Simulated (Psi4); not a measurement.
**UHSE06/6-31G(d) (spherical functions) run of Si2NH5F (SMILES F[SiH2]N[SiH2])**

What is the vertical doublet–quartet gap of Si2NH5F at UHSE06/6-31G* (spherical functions)? 

Program for the calculation: Psi4 1.11.

2 further runs of the same task are left out: 2 set aside as unsound or not needed. Runs told in other sessions of the task aren't counted.

## 1. The structure to begin with

The species is Si2NH5F (9 atoms), meant as a doublet with charge 0. As SMILES, `F[SiH2]N[SiH2]`. Geometry: relaxed at PBE0-D4/def2-TZVP. This is one conformer, not always the lowest.

Bond lengths: F1–Si2 1.600 Å, Si2–N3 1.712 Å, N3–Si4 1.736 Å, Si2–H5 1.480 Å, Si2–H6 1.477 Å, N3–H7 1.012 Å, Si4–H8 1.489 Å, Si4–H9 1.494 Å. Some angles: F1–Si2–N3 112.4°, Si2–N3–Si4 128.4°, F1–Si2–H5 106.1°, F1–Si2–H6 106.9°, N3–Si2–H5 109.2°, N3–Si2–H6 108.5°, Si2–N3–H7 115.7°, Si4–N3–H7 115.2°, N3–Si4–H8 106.6°, N3–Si4–H9 109.5°.

## 2. Energy and gradient at UHSE06/6-31G(d) (spherical functions)

The input, calc.py:

```python
import psi4

psi4.set_memory('2200 MB')
psi4.set_num_threads(1)
psi4.core.set_output_file('output.dat', False)

m = psi4.geometry("""
0 2
F     -1.778200     1.208900    -1.181800
Si    -0.288000     1.123600    -0.604900
N      0.241500    -0.491400    -0.403000
Si     0.023600    -1.533600     0.967900
H      0.576300     1.799100    -1.598800
H     -0.302800     1.779800     0.718800
H      0.600400    -0.942200    -1.234500
H     -0.246300    -0.650000     2.136200
H      1.261800    -2.340700     1.182700
symmetry c1
""")

psi4.set_options({
    'reference': 'uks',
    'puream': True,
    'e_convergence': 1e-09,
    'd_convergence': 1e-08,
    'scf_type': 'pk',
    'dft_radial_points': 99,
    'dft_spherical_points': 590,
    'maxiter': 100,
})

e, wfn = psi4.gradient("hse06/6-31G*", molecule=m, return_wfn=True)
psi4.oeprop(wfn, "MAYER_INDICES", "LOWDIN_CHARGES", "WIBERG_LOWDIN_INDICES")
print('gradient / Eh bohr^-1')
print(e.np.round(6))
print(f'energy = {wfn.energy():.10f} Eh')
```

On the command line:

```sh
python calc.py
```

output.dat, cut to the lines that bear on the results:

```text
[...]
  Running in c1 symmetry.
[...]
  Nuclear repulsion =  217.045251544568430
[...]
  Multiplicity = 2
[...]
  Nalpha       = 25
  Nbeta        = 24
[...]
    Number of basis functions: 74
[...]
   @UKS iter   1:  -735.96698969582224   -2.75205e-01   1.05057e-02 DIIS/ADIIS
[...]
   @UKS iter  13:  -736.23116784602746   -3.86535e-12   7.48501e-09 DIIS
[...]
   @S^2 Observed:                7.515755087E-01
[...]
    Orbital Energies [Eh]
    ---------------------
    Alpha Occupied:
       1A    -66.282653     2A    -66.252103     3A    -24.743971
       4A    -14.380896     5A     -5.353306     6A     -5.329462
       7A     -3.688341     8A     -3.686565     9A     -3.685399
      10A     -3.665189    11A     -3.661861    12A     -3.660503
      13A     -1.185075    14A     -0.873256    15A     -0.564065
      16A     -0.545341    17A     -0.475139    18A     -0.442047
      19A     -0.433944    20A     -0.414052    21A     -0.369880
      22A     -0.351205    23A     -0.331907    24A     -0.317803
      25A     -0.194154
    Alpha Virtual:
[...]
  @UKS Final Energy:  -736.23116784602746
   => Energetics <=
    Nuclear Repulsion Energy =            217.0452515445684298
    One-Electron Energy =               -1451.5948494123799719
    Two-Electron Energy =                 545.0899036560941795
    DFT Exchange-Correlation Energy =     -46.7714736343100483
    Empirical Dispersion Energy =           0.0000000000000000
    VV10 Nonlocal Energy =                  0.0000000000000000
    Total Energy =                       -736.2311678460274607
  UHF NO Occupations:
  HONO-2 :   23  A 1.9999129
  HONO-1 :   24  A 1.9994190
[...]
 Multipole Moments:
 ------------------------------------------------------------------------------------
     Multipole            Electronic (a.u.)      Nuclear  (a.u.)        Total (a.u.)
 ------------------------------------------------------------------------------------
 L = 1.  Multiply by 2.5417464519 to convert [e a0] to [Debye]
 Dipole X            :         -4.3008764            4.8875406            0.5866642
 Dipole Y            :          1.4237219           -1.6512751           -0.2275532
 Dipole Z            :         -3.0757991            2.9265060           -0.1492931
 Magnitude           :                                                    0.6467177
[...]
  -Total Gradient:
     Atom            X                  Y                   Z
    ------   -----------------  -----------------  -----------------
       1        0.009520177475    -0.000796413241     0.003935293317
       2       -0.002668110670    -0.005372857808    -0.001886449582
       3       -0.003674461629     0.000701996224     0.001850505313
       4        0.002471322352     0.004463464710    -0.004225501726
       5       -0.002000585383    -0.000264894918     0.000709502570
       6       -0.001273876870    -0.000059021787    -0.001595922499
       7       -0.001008552929     0.001382351043     0.002825190348
       8       -0.000128320739    -0.000663692111    -0.001042458151
       9       -0.001274070213     0.000573081737    -0.000609272156
[...]
```

The script printed:

```text
gradient / Eh bohr^-1
[[ 9.520e-03 -7.960e-04  3.935e-03]
 [-2.668e-03 -5.373e-03 -1.886e-03]
 [-3.674e-03  7.020e-04  1.851e-03]
 [ 2.471e-03  4.463e-03 -4.226e-03]
 [-2.001e-03 -2.650e-04  7.100e-04]
 [-1.274e-03 -5.900e-05 -1.596e-03]
 [-1.009e-03  1.382e-03  2.825e-03]
 [-1.280e-04 -6.640e-04 -1.042e-03]
 [-1.274e-03  5.730e-04 -6.090e-04]]
energy = -736.2311678460 Eh
```

Run time: 45 s. Hardware: 1 thread of Intel Xeon 6975P-C (Granite Rapids), shared host; peak memory 1.2 GiB.

## 3. The quartet: the energy at UHSE06/6-31G(d) (spherical functions)

The input, job.in:

```
memory 2200 mb

molecule system {
  0 4
  F     -1.778200     1.208900    -1.181800
  Si    -0.288000     1.123600    -0.604900
  N      0.241500    -0.491400    -0.403000
  Si     0.023600    -1.533600     0.967900
  H      0.576300     1.799100    -1.598800
  H     -0.302800     1.779800     0.718800
  H      0.600400    -0.942200    -1.234500
  H     -0.246300    -0.650000     2.136200
  H      1.261800    -2.340700     1.182700
  symmetry c1
  no_reorient
  no_com
}

set globals {
  reference uks
  puream true
  e_convergence 1e-09
  d_convergence 1e-08
  scf_type pk
  dft_radial_points 99
  dft_spherical_points 590
  maxiter 100
}

result, w = energy("hse06/6-31G*", return_wfn=True)
oeprop(w, "LOWDIN_CHARGES", "MULLIKEN_CHARGES", "DIPOLE")
```

On the command line:

```sh
psi4 job.in job.out -n 1
```

job.out, cut to the lines that bear on the results:

```text
[...]
  Running in c1 symmetry.
[...]
  Nuclear repulsion =  217.045251544568430
[...]
  Multiplicity = 4
[...]
  Nalpha       = 26
  Nbeta        = 23
[...]
    Number of basis functions: 74
[...]
   @UKS iter   1:  -735.56975290625053    1.22031e-01   1.15090e-02 DIIS/ADIIS
[...]
   @UKS iter  18:  -735.97703543393573   -1.25056e-12   8.54863e-09 DIIS
[...]
   @S^2 Observed:                3.755165312E+00
[...]
  @UKS Final Energy:  -735.97703543393573
   => Energetics <=
    Nuclear Repulsion Energy =            217.0452515445684298
    One-Electron Energy =               -1449.6794442919592711
    Two-Electron Energy =                 543.3846207169874560
    DFT Exchange-Correlation Energy =     -46.7274634035322691
    Empirical Dispersion Energy =           0.0000000000000000
    VV10 Nonlocal Energy =                  0.0000000000000000
    Total Energy =                       -735.9770354339357255
  UHF NO Occupations:
  HONO-2 :   24  A 1.0000000
  HONO-1 :   25  A 1.0000000
[...]
 Multipole Moments:
 ------------------------------------------------------------------------------------
     Multipole            Electronic (a.u.)      Nuclear  (a.u.)        Total (a.u.)
 ------------------------------------------------------------------------------------
 L = 1.  Multiply by 2.5417464519 to convert [e a0] to [Debye]
 Dipole X            :         31.0839469          -30.4727786            0.6111682
 Dipole Y            :         -2.0245861            2.5441383            0.5195521
 Dipole Z            :         13.0874955          -13.5508481           -0.4633527
 Magnitude           :                                                    0.9263675
[...]
  Mulliken Charges: (a.u.)
   Center  Symbol    Alpha    Beta     Spin     Total
       1     F     4.70571  4.66620  0.03951 -0.37190
       2    SI     6.79351  6.53788  0.25563  0.66861
       3     N     4.06529  3.21485  0.85044 -0.28014
       4    SI     7.90733  6.22777  1.67956 -0.13510
       5     H     0.53147  0.53665 -0.00518 -0.06812
       6     H     0.52606  0.53301 -0.00695 -0.05906
       7     H     0.44965  0.27879  0.17087  0.27156
       8     H     0.50549  0.51363 -0.00815 -0.01912
       9     H     0.51550  0.49123  0.02426 -0.00673
   Total alpha = 26.00000, Total beta = 23.00000, Total charge = -0.00000
[...]
```

Run time: 53 s. Hardware: 1 thread of Intel Xeon 6975P-C (Granite Rapids), shared host; peak memory 1.2 GiB.

## 4. What came out

At UHSE06/6-31G* (spherical functions):

| quantity | value |
| --- | --- |
| doublet: total energy | -736.23117 Eh |
| doublet: dipole moment | 1.64 D |
| doublet: HOMO energy (highest over α and β) | -5.28 eV |
| doublet: LUMO energy (lowest over α and β) | -2.44 eV |
| doublet: ⟨S²⟩ | 0.752 |
| doublet: largest force on an atom | 0.531 eV/Å |
| quartet: total energy | -735.97704 Eh |
| quartet: dipole moment | 2.35 D |
| quartet: HOMO energy (highest over α and β) | -1.69 eV |
| quartet: ⟨S²⟩ | 3.755 |
| vertical energy of the quartet above the doublet | 6.915 eV |

In words: At this shape the quartet lies 6.92 eV (159 kcal/mol) above the doublet. The largest force (doublet) is 0.53 eV/Å: the shape isn't a stationary point for this species at this level. With no_com the log's rotational constants are taken about the origin, not the centre of mass, so they aren't the molecule's.
